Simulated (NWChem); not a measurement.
Species: C$_{6}$H$_{4}$F$_{2}$; SMILES c1cc(F)cc(F)c1

Program: NWChem. Pople sets run with spherical d functions. B3LYP is NWChem's, with the RPA form of VWN correlation. Each level has its own optimisation; frequencies are unscaled. Brackets give each atom's bonded neighbours.

```json
[
 {"level": "Hartree-Fock/STO-3G", "r C–F (Å)": "1.355", "r C–C [C(CCF)–C(CCH)] (Å)": "1.393", "r C–C [C(CCH)–C(CCH)] (Å)": "1.385", "highest harmonic frequency (cm⁻¹)": "3747", "lowest (cm⁻¹)": "259", "zero-point energy (kcal/mol)": "60.8", "dipole (D)": "0.98"},
 {"level": "Hartree-Fock/3-21G", "r C–F (Å)": "1.354", "r C–C [C(CCF)–C(CCH)] (Å)": "1.374", "r C–C [C(CCH)–C(CCH)] (Å)": "1.383", "highest harmonic frequency (cm⁻¹)": "3434", "lowest (cm⁻¹)": "271", "zero-point energy (kcal/mol)": "57.8", "dipole (D)": "2.04"},
 {"level": "Hartree-Fock/6-31G*", "r C–F (Å)": "1.327", "r C–C [C(CCF)–C(CCH)] (Å)": "1.379", "r C–C [C(CCH)–C(CCH)] (Å)": "1.386", "highest harmonic frequency (cm⁻¹)": "3419", "lowest (cm⁻¹)": "258", "zero-point energy (kcal/mol)": "56.9", "dipole (D)": "1.66"},
 {"level": "B3LYP/6-31G*", "r C–F (Å)": "1.348", "r C–C [C(CCF)–C(CCH)] (Å)": "1.391", "r C–C [C(CCH)–C(CCH)] (Å)": "1.396", "highest harmonic frequency (cm⁻¹)": "3248", "lowest (cm⁻¹)": "237", "zero-point energy (kcal/mol)": "53.0", "dipole (D)": "1.34"},
 {"level": "LDA (Slater exchange, VWN5)/def2-SVP", "r C–F (Å)": "1.324", "r C–C [C(CCF)–C(CCH)] (Å)": "1.390", "r C–C [C(CCH)–C(CCH)] (Å)": "1.393", "highest harmonic frequency (cm⁻¹)": "3151", "lowest (cm⁻¹)": "227", "zero-point energy (kcal/mol)": "51.8", "dipole (D)": "1.13"},
 {"level": "PBE/def2-SVP", "r C–F (Å)": "1.345", "r C–C [C(CCF)–C(CCH)] (Å)": "1.401", "r C–C [C(CCH)–C(CCH)] (Å)": "1.404", "highest harmonic frequency (cm⁻¹)": "3163", "lowest (cm⁻¹)": "224", "zero-point energy (kcal/mol)": "51.5", "dipole (D)": "?"},
 {"level": "BLYP/def2-SVP", "r C–F (Å)": "1.354", "r C–C [C(CCF)–C(CCH)] (Å)": "1.405", "r C–C [C(CCH)–C(CCH)] (Å)": "1.408", "highest harmonic frequency (cm⁻¹)": "3144", "lowest (cm⁻¹)": "224", "zero-point energy (kcal/mol)": "51.2", "dipole (D)": "1.23"},
 {"level": "PBE0/def2-SVP", "r C–F (Å)": "1.330", "r C–C [C(CCF)–C(CCH)] (Å)": "1.390", "r C–C [C(CCH)–C(CCH)] (Å)": "1.394", "highest harmonic frequency (cm⁻¹)": "3255", "lowest (cm⁻¹)": "234", "zero-point energy (kcal/mol)": "53.4", "dipole (D)": "1.34"}
]
```

Task: Some entries are withheld; supply them.

Result: 
- PBE/def2-SVP, dipole (D): 1.18
